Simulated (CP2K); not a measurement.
# C2H5BCl2 (BCl2Et): PM3

Aim: the energy difference between two shapes of C2H5BCl2 (BCl2Et) at PM3, from 2 runs. 

The calculation is run with CP2K 2026.2.

2 further runs of the same task are left out: 2 set aside as unsound or not needed.

**1. The system as given**

The species is C2H5BCl2 (10 atoms), meant as a singlet with charge 0. As SMILES, `CCB(Cl)Cl`. The shape is that of a GFN2-xTB optimisation.

Bond lengths: B1–Cl2 1.718 Å, B1–Cl3 1.717 Å, B1–C4 1.591 Å, C4–C5 1.541 Å, C4–H6 1.091 Å, C4–H7 1.092 Å, C5–H8 1.087 Å, C5–H9 1.087 Å, C5–H10 1.087 Å. Some angles: Cl2–B1–Cl3 118.2°, Cl2–B1–C4 120.7°, Cl3–B1–C4 121.0°, B1–C4–C5 111.0°, B1–C4–H6 111.4°, B1–C4–H7 111.1°, C5–C4–H6 108.0°, C5–C4–H7 107.8°, C4–C5–H8 110.0°, C4–C5–H9 110.5°.

**2. The energy at PM3**

Input file gas.inp:

```
&GLOBAL
  PROJECT_NAME gas
  RUN_TYPE ENERGY
  PRINT_LEVEL MEDIUM
&END GLOBAL

&FORCE_EVAL
  METHOD Quickstep
  &DFT
    &QS
      METHOD PM3
      EPS_DEFAULT 1.0E-10
      &SE
        &COULOMB
          CUTOFF [angstrom] 50
          RC_RANGE [angstrom] 0
        &END COULOMB
        &EXCHANGE
          CUTOFF [angstrom] 50
          RC_RANGE [angstrom] 0
        &END EXCHANGE
      &END SE
    &END QS
    &POISSON
      PERIODIC NONE
      POISSON_SOLVER ANALYTIC
    &END POISSON
    &SCF
      SCF_GUESS ATOMIC
      EPS_SCF 1.0E-06
      MAX_SCF 150
      ADDED_MOS 8
      &DIAGONALIZATION
        ALGORITHM STANDARD
      &END DIAGONALIZATION
      &MIXING
        METHOD DIRECT_P_MIXING
        ALPHA 0.4
      &END MIXING
    &END SCF
    &PRINT
      &MOMENTS
        PERIODIC F
        REFERENCE COM
        MAX_MOMENT 1
      &END MOMENTS
      &MO ON
        ENERGIES T
        OCCUPATION_NUMBERS T
        NDIGITS 6
        &EACH
          QS_SCF 0
        &END EACH
        ADD_LAST NUMERIC
      &END MO
      &HIRSHFELD OFF
      &END HIRSHFELD
    &END PRINT
  &END DFT
  &SUBSYS
    &CELL
      ABC 19.5 20.4 18.6
      PERIODIC NONE
    &END CELL
    &COORD
      UNIT bohr
      B      1.1343837     2.1448958     1.0865547
      Cl     4.3805930     2.1808951     1.0639347
      Cl    -0.4335410     4.9813181     0.9490205
      C     -0.3732398    -0.4569925     1.1081165
      C     -0.7089119    -1.4908238    -1.5940407
      H     -2.2463174    -0.2340804     1.9419015
      H      0.6264064    -1.8860412     2.2100158
      H     -1.7348631    -3.2687349    -1.5434716
      H     -1.7635113    -0.1584913    -2.7482287
      H      1.1190013    -1.8119639    -2.4738027
    &END COORD
    &TOPOLOGY
      &CENTER_COORDINATES
      &END CENTER_COORDINATES
    &END TOPOLOGY
  &END SUBSYS
&END FORCE_EVAL
```

The run is started by

```console
OMP_NUM_THREADS=1 cp2k.psmp -i gas.inp -o gas.out
```

Log:

```text
CP2K| version string:                                       CP2K version 2026.2
 CP2K| Input file name                                                   gas.inp

 GLOBAL| Basis set file name                                           BASIS_SET
 GLOBAL| Potential file name                                           POTENTIAL
 GLOBAL| Coordinate file name                                      __STD_INPUT__
 GLOBAL| Method name                                                        CP2K
 GLOBAL| Project name                                                        gas
 GLOBAL| Run type                                                         ENERGY
 GLOBAL| FFT library                                                       FFTW3
 GLOBAL| Diagonalization library                                       ScaLAPACK
 GLOBAL| Global print level                                               MEDIUM
 GLOBAL| Total number of message passing processes                             1
 GLOBAL| Number of threads for this process                                    1
 GLOBAL| CPU model name                          Intel(R) Xeon(R) Platinum 8488C

 CELL| Volume [angstrom^3]:                                          7399.080000
 CELL| Vector a [angstrom]:      19.500     0.000     0.000   |a| =    19.500000
 CELL| Vector b [angstrom]:       0.000    20.400     0.000   |b| =    20.400000
 CELL| Vector c [angstrom]:       0.000     0.000    18.600   |c| =    18.600000
 CELL| Angle (b,c), alpha [degree]:                                    90.000000
 CELL| Angle (a,c), beta  [degree]:                                    90.000000
 CELL| Angle (a,b), gamma [degree]:                                    90.000000
 CELL| Numerically orthorhombic:                                             YES
 CELL| Periodicity                                                          NONE

 GENERATE|  Preliminary Number of Bonds generated:                             0
 GENERATE|  Achieved consistency in connectivity generation.

                                   2008 - 2015

 SEMIEMPIRICAL|                             Coulomb Integral cutoff/taper values
 SEMIEMPIRICAL| Cutoff [a.u.]                                             94.486
 SEMIEMPIRICAL| Taper  [a.u.]                                             94.486
 SEMIEMPIRICAL| Range  [a.u.]                                              0.000

 SEMIEMPIRICAL|                            Exchange Integral cutoff/taper values
 SEMIEMPIRICAL| Cutoff [a.u.]                                             94.486
 SEMIEMPIRICAL| Taper  [a.u.]                                             94.486
 SEMIEMPIRICAL| Range  [a.u.]                                              0.000

 ATOMIC KIND INFORMATION

  1. Atomic kind: B                                     Number of atoms:       1

     Orbital Basis Set                                              Boron_STO-6G

       Number of orbital shell sets:                                           2
       Number of orbital shells:                                               2
       Number of primitive Cartesian functions:                               12
       Number of Cartesian basis functions:                                    4
       Number of spherical basis functions:                                    4
       Norm type:                                                              2

     AE Potential information for                                          Boron
       Gaussian exponent of the core charge distribution:               2.974420
       Electronic configuration (s p d ...):                       2   1   0   0

  2. Atomic kind: Cl                                    Number of atoms:       2

     Orbital Basis Set                                           Chlorine_STO-6G

       Number of orbital shell sets:                                           2
       Number of orbital shells:                                               2
       Number of primitive Cartesian functions:                               12
       Number of Cartesian basis functions:                                    4
       Number of spherical basis functions:                                    4
       Norm type:                                                              2

     AE Potential information for                                       Chlorine
       Gaussian exponent of the core charge distribution:               2.040608
       Electronic configuration (s p d ...):                       2   5   0   0

  3. Atomic kind: C                                     Number of atoms:       2

     Orbital Basis Set                                             Carbon_STO-6G

       Number of orbital shell sets:                                           2
       Number of orbital shells:                                               2
       Number of primitive Cartesian functions:                               12
       Number of Cartesian basis functions:                                    4
       Number of spherical basis functions:                                    4
       Norm type:                                                              2

     AE Potential information for                                         Carbon
       Gaussian exponent of the core charge distribution:               3.373250
       Electronic configuration (s p d ...):                       2   2   0   0

  4. Atomic kind: H                                     Number of atoms:       5

     Orbital Basis Set                                           Hydrogen_STO-6G

       Number of orbital shell sets:                                           1
       Number of orbital shells:                                               1
       Number of primitive Cartesian functions:                                6
       Number of Cartesian basis functions:                                    1
       Number of spherical basis functions:                                    1
       Norm type:                                                              2

     AE Potential information for                                       Hydrogen
       Gaussian exponent of the core charge distribution:              12.500000
       Electronic configuration (s p d ...):                       1   0   0   0

 MOLECULE KIND INFORMATION

 All atoms are their own molecule, skipping detailed information

 TOTAL NUMBERS AND MAXIMUM NUMBERS

  Total number of            - Atomic kinds:                                   4
                             - Atoms:                                         10
                             - Shell sets:                                    15
                             - Shells:                                        15
                             - Primitive Cartesian functions:                 90
                             - Cartesian basis functions:                     25
                             - Spherical basis functions:                     25

  Maximum angular momentum of the orbital basis functions:                     1

 MODULE QUICKSTEP: ATOMIC COORDINATES IN ANGSTROM

   Atom Kind Element         X             Y             Z       Z(eff)     Mass
      1    1 B     5      9.785585     10.881900     10.017385   3.0000  10.8110
      2    2 Cl   17     11.503405     10.900950     10.005415   7.0000  35.4530
      3    2 Cl   17      8.955875     12.382870      9.944605   7.0000  35.4530
      4    3 C     6      8.987785      9.505040     10.028795   4.0000  12.0107
      5    3 C     6      8.810155      8.957960      8.598875   4.0000  12.0107
      6    4 H     1      7.996595      9.623000     10.470015   1.0000   1.0079
      7    4 H     1      9.516775      8.748820     10.611895   1.0000   1.0079
      8    4 H     1      8.267245      8.017130      8.625635   1.0000   1.0079
      9    4 H     1      8.252085      9.663000      7.988105   1.0000   1.0079
     10    4 H     1      9.777445      8.788020      8.133325   1.0000   1.0079

 SCF PARAMETERS         Density guess:                                    ATOMIC
                        --------------------------------------------------------
                        max_scf:                                             150
                        max_scf_history:                                       0
                        max_diis:                                              4
                        --------------------------------------------------------
                        eps_scf:                                        1.00E-06
                        eps_scf_history:                                0.00E+00
                        eps_diis:                                       1.00E-01
                        eps_eigval:                                     1.00E-05
                        --------------------------------------------------------
                        level_shift [a.u.]:                             0.000000
                        added MOs                                         8    0
                        --------------------------------------------------------
                        Mixing method:                           DIRECT_P_MIXING
                        --------------------------------------------------------
                        No outer SCF

 PW_GRID| Information for grid number                                          1
 PW_GRID| Cutoff [a.u.]                                                      1.0
 PW_GRID| spherical cutoff:                                                   NO
 PW_GRID|   Bounds   1             -9       8                Points:          18
 PW_GRID|   Bounds   2             -9       8                Points:          18
 PW_GRID|   Bounds   3             -7       7                Points:          15
 PW_GRID| Volume element (a.u.^3)   10.27         Volume (a.u.^3)     49931.4674
 PW_GRID| Grid span                                                    FULLSPACE

 POISSON| Solver                                                        ANALYTIC
 POISSON| Periodicity                                                       NONE

 Extrapolation method: initial_guess

 Number of electrons:                                                         30
 Number of occupied orbitals:                                                 15
 Number of molecular orbitals:                                                23

 Number of orbital functions:                                                 25
 Number of independent orbital functions:                                     25

 SCF WAVEFUNCTION OPTIMIZATION

  Step     Update method      Time    Convergence         Total energy    Change
  ------------------------------------------------------------------------------
     1 P_Mix/Diag. 0.40E+00    0.0     0.78838547       -30.9281915087 -3.09E+01
     2 P_Mix/Diag. 0.40E+00    0.0     0.47002198       -32.9663109734 -2.04E+00
     3 P_Mix/Diag. 0.40E+00    0.0     0.28005943       -34.4476295862 -1.48E+00
     4 P_Mix/Diag. 0.40E+00    0.0     0.19056860       -35.4349880037 -9.87E-01
     5 P_Mix/Diag. 0.40E+00    0.0     0.13126603       -36.0656735664 -6.31E-01
     6 P_Mix/Diag. 0.40E+00    0.0     0.09114974       -36.4593884760 -3.94E-01
     7 DIIS/Diag.  0.11E-01    0.0     0.17075934       -36.7020092907 -2.43E-01
     8 P_Mix/Diag. 0.40E+00    0.0     0.00295191       -37.0809258734 -3.79E-01
     9 DIIS/Diag.  0.29E-03    0.0     0.00434306       -37.0809322653 -6.39E-06
    10 DIIS/Diag.  0.45E-03    0.0     0.00180226       -37.0809506565 -1.84E-05
    11 DIIS/Diag.  0.57E-03    0.0     0.00215760       -37.0809491165  1.54E-06
    12 DIIS/Diag.  0.81E-03    0.0     0.00094594       -37.0809427561  6.36E-06
    13 DIIS/Diag.  0.69E-03    0.0     0.00440482       -37.0809460531 -3.30E-06
    14 DIIS/Diag.  0.18E-04    0.0     0.00007646       -37.0809533084 -7.26E-06
    15 DIIS/Diag.  0.33E-05    0.0     0.00001233       -37.0809533128 -4.41E-09
    16 DIIS/Diag.  0.54E-06    0.0     0.00000231       -37.0809533131 -2.34E-10
    17 DIIS/Diag.  0.37E-06    0.0     0.00000030       -37.0809533131 -7.30E-12

  *** SCF run converged in    17 steps ***

  Core-core repulsion energy [eV]:                           1973.19295359687180
  Core Hamiltonian energy [eV]:                             -1505.75674617516734
  Two-electron integral energy [eV]:                        -2952.92052358229921
  Electronic energy [eV]:                                   -2982.21700796631694

  Total energy [eV]:                                        -1009.02405436944503

  Atomic reference energy [eV]:                              1004.84269131669259
  Heat of formation [kcal/mol]:                               -96.42453032023055

 MO| EIGENVALUES AND OCCUPATION NUMBERS
 MO|
 MO|  Index      Eigenvalue [a.u.]        Eigenvalue [eV]             Occupation
 MO|      1              -2.105429             -57.291636               2.000000
 MO|      2              -2.000313             -54.431284               2.000000
 MO|      3              -1.264471             -34.408000               2.000000
 MO|      4              -0.853933             -23.236705               2.000000
 MO|      5              -0.589832             -16.050142               2.000000
 MO|      6              -0.574266             -15.626576               2.000000
 MO|      7              -0.532973             -14.502934               2.000000
 MO|      8              -0.520682             -14.168476               2.000000
 MO|      9              -0.508572             -13.838952               2.000000
 MO|     10              -0.461361             -12.554283               2.000000
 MO|     11              -0.459369             -12.500059               2.000000
 MO|     12              -0.442420             -12.038872               2.000000
 MO|     13              -0.413810             -11.260356               2.000000
 MO|     14              -0.412691             -11.229902               2.000000
 MO|     15              -0.409588             -11.145456               2.000000
 MO|     16              -0.045870              -1.248183               0.000000
 MO|     17               0.015760               0.428854               0.000000
 MO|     18               0.029215               0.794985               0.000000
 MO|     19               0.097064               2.641245               0.000000
 MO|     20               0.124129               3.377718               0.000000
 MO|     21               0.131338               3.573883               0.000000
 MO|     22               0.136315               3.709316               0.000000
 MO|     23               0.150726               4.101461               0.000000
 MO| Sum:                                                              30.000000
 MO| E(Fermi):           -0.409588 a.u.        -11.145456 eV
 MO| Band gap:            0.363718 a.u.          9.897273 eV

 POPULATION ANALYSIS

  # Atom   Element   Kind        Atomic population                    Net charge
       1      B         1                 2.474885                      0.525115
       2      Cl        2                 7.211110                     -0.211110
       3      Cl        2                 7.210002                     -0.210002
       4      C         3                 4.292130                     -0.292130
       5      C         3                 4.088395                     -0.088395
       6      H         4                 0.926850                      0.073150
       7      H         4                 0.926832                      0.073168
       8      H         4                 0.953886                      0.046114
       9      H         4                 0.958568                      0.041432
      10      H         4                 0.957343                      0.042657
 # Total charge                          30.000000                      0.000000

 SE_DIPOLE| Dipole type                                             non-periodic
 SE_DIPOLE| Moment [a.u.]           0.40654657       0.70385502      -0.01394442
 SE_DIPOLE| Moment [Debye]          1.03333822       1.78902083      -0.03544318
 SE_DIPOLE| Derivative [a.u.]       0.00000000       0.00000000       0.00000000

 ENERGY| Total FORCE_EVAL ( QS ) energy [hartree]            -37.080953313086695

 MEMORY| Estimated peak process memory [MiB]                                 187

 -------------------------------------------------------------------------------
 ----                             MULTIGRID INFO                            ----
 -------------------------------------------------------------------------------
 total grid count     :          1806              cutoff [a.u.]            1.00

 -------------------------------------------------------------------------------
 -                                                                             -
 -                                T I M I N G                                  -
 -                                                                             -
 -------------------------------------------------------------------------------
 SUBROUTINE                       CALLS  ASD         SELF TIME        TOTAL TIME
                                MAXIMUM       AVERAGE  MAXIMUM  AVERAGE  MAXIMUM
 CP2K                                 1  1.0    0.004    0.004    0.058    0.058
 qs_energies                          1  2.0    0.000    0.000    0.046    0.046
 scf_env_do_scf                       1  3.0    0.000    0.000    0.043    0.043
 scf_env_do_scf_inner_loop           17  4.0    0.001    0.001    0.043    0.043
 qs_scf_new_mos                      17  5.0    0.000    0.000    0.033    0.033
 calculate_dm_sparse                 17  6.0    0.000    0.000    0.018    0.018
 cp_dbcsr_plus_fm_fm_t               17  7.0    0.000    0.000    0.018    0.018
 dbcsr_multiply_generic              17  8.0    0.001    0.001    0.013    0.013
 qs_ks_update_qs_env                 17  5.0    0.000    0.000    0.008    0.008
 rebuild_ks_matrix                   17  6.0    0.000    0.000    0.007    0.007
 build_se_fock_matrix                17  7.0    0.000    0.000    0.007    0.007
 make_m2s                            34  9.0    0.000    0.000    0.007    0.007
 qs_init_subsys                       1  2.0    0.001    0.001    0.006    0.006
 dbcsr_complete_redistribute         51  8.3    0.002    0.002    0.006    0.006
 eigensolver_simple                  17  6.0    0.001    0.001    0.006    0.006
 -------------------------------------------------------------------------------

 -------------------------------------------------------------------------------
```

Run time: 1.1 s. Hardware: 1 thread of Intel Xeon Platinum 8488C (Sapphire Rapids), shared host; peak memory 0.18 GiB.

(Continued in part 2 of 2.)
